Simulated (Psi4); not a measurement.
# GaH2O2F (SMILES [OH][Ga]([OH])[F]): CCSD(T)/6-31G(d) (spherical functions)

Aim: the vertical singlet–triplet gap of GaH2O2F at CCSD(T)/6-31G* (spherical functions), from 2 runs. 

The calculation is run with Psi4 1.11.

1 further run of the same task is left out (set aside as unsound or not needed).

**1. The system as given**

The species is GaH2O2F (6 atoms), meant as a singlet with charge 0. SMILES: `[OH][Ga]([OH])[F]`. Geometry: relaxed at PBE0-D4/def2-TZVP. This is one conformer, not always the lowest.

Bond lengths: O1–Ga2 1.769 Å, Ga2–O3 1.762 Å, Ga2–F4 1.743 Å, O1–H5 0.960 Å, O3–H6 0.960 Å. Angles: O1–Ga2–O3 123.2°, O1–Ga2–F4 118.9°, O3–Ga2–F4 117.8°, Ga2–O1–H5 113.2°, Ga2–O3–H6 112.9°.

**2. A single-point energy at CCSD(T)/6-31G(d) (spherical functions)**

input.inp

```
memory 2200 MB

molecule {
  O
  Ga 1 1.76892
  O 2 1.762072 1 123.2351
  F 2 1.742668 3 117.83571 1 -179.98927
  H 1 0.960447 2 113.20602 4 0.05324
  H 3 0.960499 2 112.92419 4 -179.9743
  symmetry c1
}

set globals {
  basis           6-31G*
  reference       rhf
  puream          true
  e_convergence   1e-09
  d_convergence   1e-08
  scf_type        pk
  num_frozen_docc 12
}

result, w = energy("ccsd(t)", return_wfn=True)
print_variables()
```

Launch:

```sh
$ psi4 -n 1 input.inp input.out
```

input.out:

```text
Psi4 1.11 release

   => Loading Basis Set <=

    Name: 6-31G*
    Role: ORBITAL
    Keyword: BASIS

         ---------------------------------------------------------
                                   SCF
                              RHF Reference
                        1 Threads,   2098 MiB Core
         ---------------------------------------------------------

  ==> Geometry <==

    Molecular point group: c1
    Full point group: C1

    Geometry (in Angstrom), charge = 0, multiplicity = 1:

       Center              X                  Y                   Z               Mass
    ------------   -----------------  -----------------  -----------------  -----------------
         O           -0.000055038109    -0.032829003519    -1.780718920664    15.994914619570
         GA          -0.000055038109    -0.032829003519    -0.011798920664    68.925573500000
         O           -0.000055038109    -1.506676619481     0.953949979469    15.994914619570
         F            0.000233555373     1.492385731090     0.831178948720    18.998403162730
         H            0.000932244202     0.849911464814    -2.159171996552     1.007825032230
         H            0.000176096846    -2.304456505325     0.419061645963     1.007825032230

  Running in c1 symmetry.

  Rotational constants: A =      0.20421  B =      0.19710  C =      0.10030 [cm^-1]
  Rotational constants: A =   6122.05220  B =   5908.83237  C =   3006.77648 [MHz]
  Nuclear repulsion =  297.914345323238706

  Charge       = 0
  Multiplicity = 1
  Electrons    = 58
  Nalpha       = 29
  Nbeta        = 29

  ==> Algorithm <==

  SCF Algorithm Type is PK.
  DIIS enabled.
  MOM disabled.
  Fractional occupation disabled.
  Guess Type is SAD.
  Energy threshold   = 1.00e-09
  Density threshold  = 1.00e-08
  Integral threshold = 1.00e-12

  ==> Primary Basis <==

  Basis Set: 6-31G*
    Blend: 6-31G*
    Number of shells: 34
    Number of basis functions: 78
    Number of Cartesian functions: 84
    Spherical Harmonics?: true
    Max angular momentum: 2

  ==> Integral Setup <==

  Using in-core PK algorithm.
   Calculation information:
      Number of atoms:                   6
      Number of AO shells:              34
      Number of primitives:             96
      Number of atomic orbitals:        84
      Number of basis functions:        78

      Integral cutoff                 1.00e-12
      Number of threads:                 1

  Performing in-core PK
  Using 9495642 doubles for integral storage.
  We computed 157998 shell quartets total.
  Whereas there are 177310 unique shell quartets.

  ==> DiskJK: Disk-Based J/K Matrices <==

    J tasked:                  Yes
    K tasked:                  Yes
    wK tasked:                  No
    Memory [MiB]:             1573
    Schwarz Cutoff:          1E-12

  Minimum eigenvalue in the overlap matrix is 1.7816329050E-02.
  Reciprocal condition number of the overlap matrix is 4.7408202335E-03.
    Using symmetric orthogonalization.

  ==> Pre-Iterations <==

  SCF Guess: Superposition of Atomic Densities via on-the-fly atomic UHF (no occupation information).

   -------------------------
    Irrep   Nso     Nmo
   -------------------------
     A         78      78
   -------------------------
    Total      78      78
   -------------------------

  ==> Iterations <==

                        Total Energy        Delta E     RMS |[F,P]|

   @RHF iter SAD: -2168.49750912905438   -2.16850e+03   0.00000e+00
   @RHF iter   1: -2172.07332143516442   -3.57581e+00   3.26582e-02 ADIIS/DIIS
   @RHF iter   2: -2172.57171176988140   -4.98390e-01   2.87898e-02 ADIIS/DIIS
   @RHF iter   3: -2173.36888730369083   -7.97176e-01   2.18757e-03 ADIIS/DIIS
   @RHF iter   4: -2173.37558315392880   -6.69585e-03   4.40086e-04 ADIIS/DIIS
   @RHF iter   5: -2173.37606987784011   -4.86724e-04   1.11784e-04 ADIIS/DIIS
   @RHF iter   6: -2173.37613484587609   -6.49680e-05   2.56980e-05 DIIS
   @RHF iter   7: -2173.37613980350943   -4.95763e-06   7.97425e-06 DIIS
   @RHF iter   8: -2173.37614009570734   -2.92198e-07   3.08497e-06 DIIS
   @RHF iter   9: -2173.37614013493567   -3.92283e-08   5.84573e-07 DIIS
   @RHF iter  10: -2173.37614013809571   -3.16004e-09   1.43104e-07 DIIS
   @RHF iter  11: -2173.37614013829625   -2.00544e-10   3.35333e-08 DIIS
   @RHF iter  12: -2173.37614013830535   -9.09495e-12   1.55866e-08 DIIS
   @RHF iter  13: -2173.37614013830853   -3.18323e-12   4.99785e-09 DIIS
  Energy and wave function converged.

  ==> Post-Iterations <==

    Orbital Energies [Eh]
    ---------------------

    Doubly Occupied:

       1A   -378.875500     2A    -48.249897     3A    -42.583471
       4A    -42.578923     5A    -42.578329     6A    -26.250394
       7A    -20.572665     8A    -20.570621     9A     -6.469340
      10A     -4.566905    11A     -4.560529    12A     -4.559965
      13A     -1.527820    14A     -1.346693    15A     -1.340639
      16A     -1.254862    17A     -1.254244    18A     -1.247977
      19A     -1.231669    20A     -1.228541    21A     -0.703698
      22A     -0.672808    23A     -0.634482    24A     -0.606937
      25A     -0.603302    26A     -0.544257    27A     -0.522176
      28A     -0.518150    29A     -0.502169

    Virtual:

      30A      0.065825    31A      0.091905    32A      0.137271
      33A      0.155078    34A      0.251465    35A      0.281560
      36A      0.293375    37A      0.307664    38A      0.420079
      39A      0.460479    40A      0.634678    41A      0.651249
      42A      0.708524    43A      0.909532    44A      0.924527
      45A      1.170086    46A      1.221487    47A      1.231900
      48A      1.272751    49A      1.287080    50A      1.340262
      51A      1.444442    52A      1.482639    53A      1.631130
      54A      1.660885    55A      1.694268    56A      1.788618
      57A      1.855848    58A      2.027528    59A      2.032647
      60A      2.043995    61A      2.068881    62A      2.129777
      63A      2.146309    64A      2.168369    65A      2.293368
      66A      2.297650    67A      2.302071    68A      2.431527
      69A      2.514414    70A      2.588809    71A      2.687052
      72A      2.803824    73A      2.830174    74A      3.271067
      75A      3.283548    76A      3.496224    77A      3.579194
      78A      3.663144

    Final Occupation by Irrep:
              A
    DOCC [    29 ]
    NA   [    29 ]
    NB   [    29 ]

  @RHF Final Energy: -2173.37614013830853

   => Energetics <=

    Nuclear Repulsion Energy =            297.9143453232387060
    One-Electron Energy =               -3626.2670419499663694
    Two-Electron Energy =                1154.9765564884189644
    Total Energy =                      -2173.3761401383089833

Computation Completed

Properties will be evaluated at   0.000000,   0.000000,   0.000000 [a0]

Properties computed using the SCF density matrix

 Multipole Moments:

 ------------------------------------------------------------------------------------
     Multipole            Electronic (a.u.)      Nuclear  (a.u.)        Total (a.u.)
 ------------------------------------------------------------------------------------

 L = 1.  Multiply by 2.5417464519 to convert [e a0] to [Debye]
 Dipole X            :         -0.0006514            0.0011783            0.0005270
 Dipole Y            :          2.3461154           -2.5640136           -0.2178982
 Dipole Z            :          1.5635574           -2.3421604           -0.7786030
 Magnitude           :                                                    0.8085187

 ------------------------------------------------------------------------------------

	total time  =          2 seconds =       0.03 minutes
 MINTS: Wrapper to libmints.

   Calculation information:
      Number of threads:                 1
      Number of atoms:                   6
      Number of AO shells:              34
      Number of SO shells:              34
      Number of primitives:             96
      Number of atomic orbitals:        84
      Number of basis functions:        78

      Number of irreps:                  1
      Integral cutoff                 1.00e-12
      Number of functions per irrep: [  78 ]

 OEINTS: Overlap, kinetic, potential, dipole, and quadrupole integrals
         stored in file 35.

      Computing two-electron integrals...done
      Computed 3236122 non-zero two-electron integrals.
        Stored in file 33.

	Wfn Parameters:
	--------------------
	Wavefunction         = CCSD_T
	Number of irreps     = 1
	Number of MOs        = 78
	Number of active MOs = 66
	AO-Basis             = NONE
	Semicanonical        = false
	Reference            = RHF
	Print Level          = 1

	IRREP	# MOs	# FZDC	# DOCC	# SOCC	# VIRT	# FZVR
	-----	-----	------	------	------	------	------
	 A	   78	    12	    17	    0	    49	    0
	Transforming integrals...
	IWL integrals will be deleted.
	(OO|OO)...
	Presorting SO-basis two-electron integrals.
	Sorting File: SO Ints (nn|nn) nbuckets = 1
	Constructing frozen core operators
	Starting first half-transformation.
	Sorting half-transformed integrals.
	First half integral transformation complete.
	Starting second half-transformation.
	Two-electron integral transformation complete.
	(OO|OV)...
	Starting second half-transformation.
	Two-electron integral transformation complete.
	(OO|VV)...
	Starting second half-transformation.
	Two-electron integral transformation complete.
	(OV|OO)...
	Starting first half-transformation.
	Sorting half-transformed integrals.
	First half integral transformation complete.
	Starting second half-transformation.
	Two-electron integral transformation complete.
	(OV|OV)...
	Starting second half-transformation.
	Two-electron integral transformation complete.
	(OV|VV)...
	Starting second half-transformation.
	Two-electron integral transformation complete.
	(VV|OO)...
	Starting first half-transformation.
	Sorting half-transformed integrals.
	First half integral transformation complete.
	Starting second half-transformation.
	Two-electron integral transformation complete.
	(VV|OV)...
	Starting second half-transformation.
	Two-electron integral transformation complete.
	(VV|VV)...
	Starting second half-transformation.
	Two-electron integral transformation complete.
	Frozen core energy     =  -2224.31564374082564

	Size of irrep 0 of <ab|cd> integrals:      5.765 (MW) /     46.118 (MB)
	Total:                                     5.765 (MW) /     46.118 (MB)

	Size of irrep 0 of <ia|bc> integrals:      2.000 (MW) /     16.000 (MB)
	Total:                                     2.000 (MW) /     16.000 (MB)

	Size of irrep 0 of tijab amplitudes:       0.694 (MW) /      5.551 (MB)
	Total:                                     0.694 (MW) /      5.551 (MB)

	Nuclear Rep. energy          =    297.91434532323871
	SCF energy                   =  -2173.37614013830853
	One-electron energy          =   -462.46883124124548
	Two-electron energy          =    215.49398952051843
	Reference energy             =  -2173.37614013831399

	total time  =          2 seconds =       0.03 minutes
            **************************
            *                        *
            *        CCENERGY        *
            *                        *
            **************************

    Nuclear Rep. energy (wfn)     =  297.914345323238706
    SCF energy          (wfn)     = -2173.376140138308529
    Reference energy    (file100) = -2173.376140138313986

    Input parameters:
    -----------------
    Wave function   =     CCSD_T
    Reference wfn   =     RHF
    Brueckner       =     No
    Memory (Mbytes) =     2200.0
    Maxiter         =     50
    R_Convergence   =     1.0e-07
    E_Convergence   =     1.0e-09
    Restart         =     Yes
    DIIS            =     Yes
    AO Basis        =     NONE
    ABCD            =     NEW
    Cache Level     =     2
    Cache Type      =     LOW
    Print Level     =     1
    Num. of threads =     1
    # Amps to Print =     10
    Print MP2 Amps? =     No
    Analyze T2 Amps =     No
    Print Pair Ener =     No
    Local CC        =     No
    SCS-MP2         =     False
    SCSN-MP2        =     False
    SCS-CCSD        =     False

MP2 correlation energy -0.7759858369130503
                Solving CC Amplitude Equations
                ------------------------------
  Iter             Energy              RMS        T1Diag      D1Diag    New D1Diag    D2Diag
  ----     ---------------------    ---------   ----------  ----------  ----------   --------
     0        -0.775985836913050    0.000e+00    0.000000    0.000000    0.000000    0.124106
     1        -0.741963353111420    8.663e-02    0.012406    0.042709    0.042709    0.121113
     2        -0.761307257537543    3.090e-02    0.011809    0.041344    0.041344    0.130173
     3        -0.766632004476175    1.381e-02    0.014202    0.052041    0.052041    0.134853
     4        -0.766258973614958    3.279e-03    0.014656    0.054156    0.054156    0.135762
     5        -0.766165666325054    1.313e-03    0.014807    0.055242    0.055242    0.135938
     6        -0.766184901333255    4.348e-04    0.014866    0.055658    0.055658    0.135981
     7        -0.766174505062091    1.389e-04    0.014876    0.055743    0.055743    0.135969
     8        -0.766170012220417    5.113e-05    0.014878    0.055763    0.055763    0.135963
     9        -0.766171146252026    1.675e-05    0.014878    0.055764    0.055764    0.135963
    10        -0.766170697149565    7.229e-06    0.014878    0.055762    0.055762    0.135963
    11        -0.766170694245606    2.529e-06    0.014878    0.055761    0.055761    0.135963
    12        -0.766170628521953    9.712e-07    0.014878    0.055760    0.055760    0.135963
    13        -0.766170610157597    4.074e-07    0.014878    0.055760    0.055760    0.135963
    14        -0.766170602300017    1.409e-07    0.014878    0.055760    0.055760    0.135963
    15        -0.766170599357993    5.626e-08    0.014878    0.055760    0.055760    0.135963
    16        -0.766170600262687    2.272e-08    0.014878    0.055760    0.055760    0.135963
    17        -0.766170600490022    8.449e-09    0.014878    0.055760    0.055760    0.135963

    Iterations converged.

    Largest TIA Amplitudes:
             14   1        -0.0384322738
             11   1        -0.0314503290
              8   0        -0.0202453419
             14   4        -0.0186909462
              8   5        -0.0177979115
             11   4        -0.0167668434
             13   0         0.0167518848
             10   0         0.0160162603
             10   5         0.0146805982
             12   2         0.0140999177

    Largest TIjAb Amplitudes:
     11  11  23  23        -0.0363424015
     16  16  17  17        -0.0220142114
     16  16  18  18        -0.0217150607
     14  16  18  17        -0.0203879668
     16  14  17  18        -0.0203879668
     14  16  17  18        -0.0200955375
     16  14  18  17        -0.0200955375
     14  14  17  17        -0.0196662277
     12  12  25  25        -0.0194845994
     14  14  18  18        -0.0189530978

    SCF energy       (wfn)                    = -2173.376140138308529
    Reference energy (file100)                = -2173.376140138313986

    Opposite-spin MP2 correlation energy      =   -0.545835444211000
    Same-spin MP2 correlation energy          =   -0.230150392702051
    Singles MP2 correlation energy            =   -0.000000000000000
    MP2 correlation energy                    =   -0.775985836913050
      * MP2 total energy                      = -2174.152125975227136

    Opposite-spin CCSD correlation energy     =   -0.568033696483214
    Same-spin CCSD correlation energy         =   -0.198136904006809
    Singles CCSD correlation energy           =    0.000000000000000
    CCSD correlation energy                   =   -0.766170600490022
      * CCSD total energy                     = -2174.142310738804099

            **************************
            *                        *
            *        CCTRIPLES       *
            *                        *
            **************************

    Wave function   =    CCSD_T
    Reference wfn   =      RHF

    Nuclear Rep. energy (wfn)                =  297.914345323238706
    SCF energy          (wfn)                = -2173.376140138308529
    Reference energy    (file100)            = -2173.376140138313986
    CCSD energy         (file100)            =   -0.766170600490022
    Total CCSD energy   (file100)            = -2174.142310738804099

    Number of ijk index combinations:              969
    Approx. words needed per explicit thread:          470596
    Number of threads for explicit ijk threading:    1

    MKL num_threads set to 1 for explicit threading.

    (T) energy                                =   -0.014430751777719
      * CCSD(T) total energy                  = -2174.156741490581680

  Variable Map:
  ----------------------------------------------------------------------------
  "(T) CORRECTION ENERGY"                 =>      -0.014430751778
  "CC D1 DIAGNOSTIC"                      =>       0.055759711753
  "CC D2 DIAGNOSTIC"                      =>       0.135963130954
  "CC NEW D1 DIAGNOSTIC"                  =>       0.055759711753
  "CC T1 DIAGNOSTIC"                      =>       0.014877969834
  "CCSD CORRELATION ENERGY"               =>      -0.766170600490
  "CCSD DOUBLES ENERGY"                   =>      -0.766170600490
  "CCSD ITERATIONS"                       =>      17.000000000000
  "CCSD OPPOSITE-SPIN CORRELATION ENERGY" =>      -0.568033696483
  "CCSD SAME-SPIN CORRELATION ENERGY"     =>      -0.198136904007
  "CCSD SINGLES ENERGY"                   =>       0.000000000000
  "CCSD TOTAL ENERGY"                     =>   -2174.142310738804
  "CCSD(T) CORRELATION ENERGY"            =>      -0.780601352268
  "CCSD(T) TOTAL ENERGY"                  =>   -2174.156741490582
  "CURRENT CORRELATION ENERGY"            =>      -0.780601352268
  "CURRENT ENERGY"                        =>   -2174.156741490582
  "CURRENT REFERENCE ENERGY"              =>   -2173.376140138309
  "DD SOLVATION ENERGY"                   =>       0.000000000000
  "HF KINETIC ENERGY"                     =>    2172.584195489489
  "HF POTENTIAL ENERGY"                   =>   -4345.960335627798
  "HF TOTAL ENERGY"                       =>   -2173.376140138309
  "HF VIRIAL RATIO"                       =>       2.000364517357
  "MP2 CORRELATION ENERGY"                =>      -0.775985836913
  "MP2 DOUBLES ENERGY"                    =>      -0.775985836913
  "MP2 OPPOSITE-SPIN CORRELATION ENERGY"  =>      -0.545835444211
  "MP2 SAME-SPIN CORRELATION ENERGY"      =>      -0.230150392702
  "MP2 SINGLES ENERGY"                    =>      -0.000000000000
  "MP2 TOTAL ENERGY"                      =>   -2174.152125975227
  "NUCLEAR REPULSION ENERGY"              =>     297.914345323239
  "ONE-ELECTRON ENERGY"                   =>   -3626.267041949966
  "PCM POLARIZATION ENERGY"               =>       0.000000000000
  "PE ENERGY"                             =>       0.000000000000
  "SCF ITERATION ENERGY"                  =>   -2173.376140138309
  "SCF ITERATIONS"                        =>      13.000000000000
  "SCF TOTAL ENERGY"                      =>   -2173.376140138309
  "TWO-ELECTRON ENERGY"                   =>    1154.976556488419

  Array Variable Map:
  ----------------------------------------------------------------------------
  "CURRENT DIPOLE"                        =>       0.000526956206 ... -0.778602988869 1 by 3
  "SCF DIPOLE"                            =>       0.000526956206 ... -0.778602988869 1 by 3
  "SCF TOTAL ENERGIES"                    =>   -2168.497509129054 ... -2173.376140138309 1 by 14

    Psi4 run time: 0:00:26.03
```

Wall time 27 s (1 thread of AMD EPYC 7R43 (Zen 3), shared host); peak memory 0.38 GiB.

[end of part 1 of 2]
